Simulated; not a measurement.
# CrPd3: the cost of one run

Program: an electronic-structure code. Level of theory: DFT PBEsol, scalar-relativistic, plane waves, PAW. These are calculated values, not measurements.

1 further run of the same task is left out (it didn't finish).

## Step 1: The system as given

It takes space group Pm-3m (No. 221, cubic). The conventional cell has a = 3.891 Å, b = 3.891 Å, c = 3.891 Å, α = 90.00°, β = 90.00°, γ = 90.00°. Around Cr (site symmetry m-3m) lie 12 Pd at 2.75 Å. Pd (site symmetry 4/mmm) is surrounded by 4 Cr at 2.75 Å and 8 Pd at 2.75 Å.

Coordinates:

```cif
data_structure
_symmetry_space_group_name_H-M 'Pm-3m'
_symmetry_Int_Tables_number 221
_cell_length_a 3.8909
_cell_length_b 3.8909
_cell_length_c 3.8909
_cell_angle_alpha 90.000
_cell_angle_beta 90.000
_cell_angle_gamma 90.000
_cell_volume 58.90
loop_
_atom_site_label
_atom_site_type_symbol
_atom_site_symmetry_multiplicity
_atom_site_Wyckoff_symbol
_atom_site_fract_x
_atom_site_fract_y
_atom_site_fract_z
_atom_site_occupancy
Cr1 Cr 1 a 0.00000 0.00000 0.00000 1
Pd1 Pd 3 c 0.00000 0.50000 0.50000 1
```

Source of the structure: the Materials Project (structure only).

(A quick probe on a coarse mesh, which set the mesh and smearing, is not shown.)

## Step 3: Relaxing cell and atoms

The input, input.yaml:

```yaml
crystal:
  lattice:
    - [3.8908846267, 0.0, 0.0]
    - [0.0, 3.8908846267, 0.0]
    - [0.0, 0.0, 3.8908846267]
  atoms:
    - { symbol: Cr, position: [0.0, 0.0, 0.0], spin: 3.0 }
    - { symbol: Pd, position: [0.0, 0.5, 0.5] }
    - { symbol: Pd, position: [0.5, 0.0, 0.5] }
    - { symbol: Pd, position: [0.5, 0.5, 0.0] }
basis:
  ecutwfc: 420
kpoints:
  mp_grid: { grid: [12, 12, 12] }
hamiltonian:
  xc: pbesol
scf:
  occupations: { method: gaussian, width: 0.1 }
output:
  forces: true
  stress: true
  eigenvalues: true
  populations: true
magnetization:
  spin_polarized: true
relax:
  adjacent_minimum: "off"
  f_tol: 0.005
  max_steps: 80
  cell: { stress_tol: 0.05 }
```

The run is started by

```bash
> dft run input.yaml --threads 1 --pin off --max-ram 2560MiB --backend cpu --events-out ev --progress --plain --runs-dir out
```

**Question.** How long does this run take on 1 thread of Arm Neoverse N1, shared host, and how much memory does it need?

About 4.5 min, with a peak of 0.56 GiB.
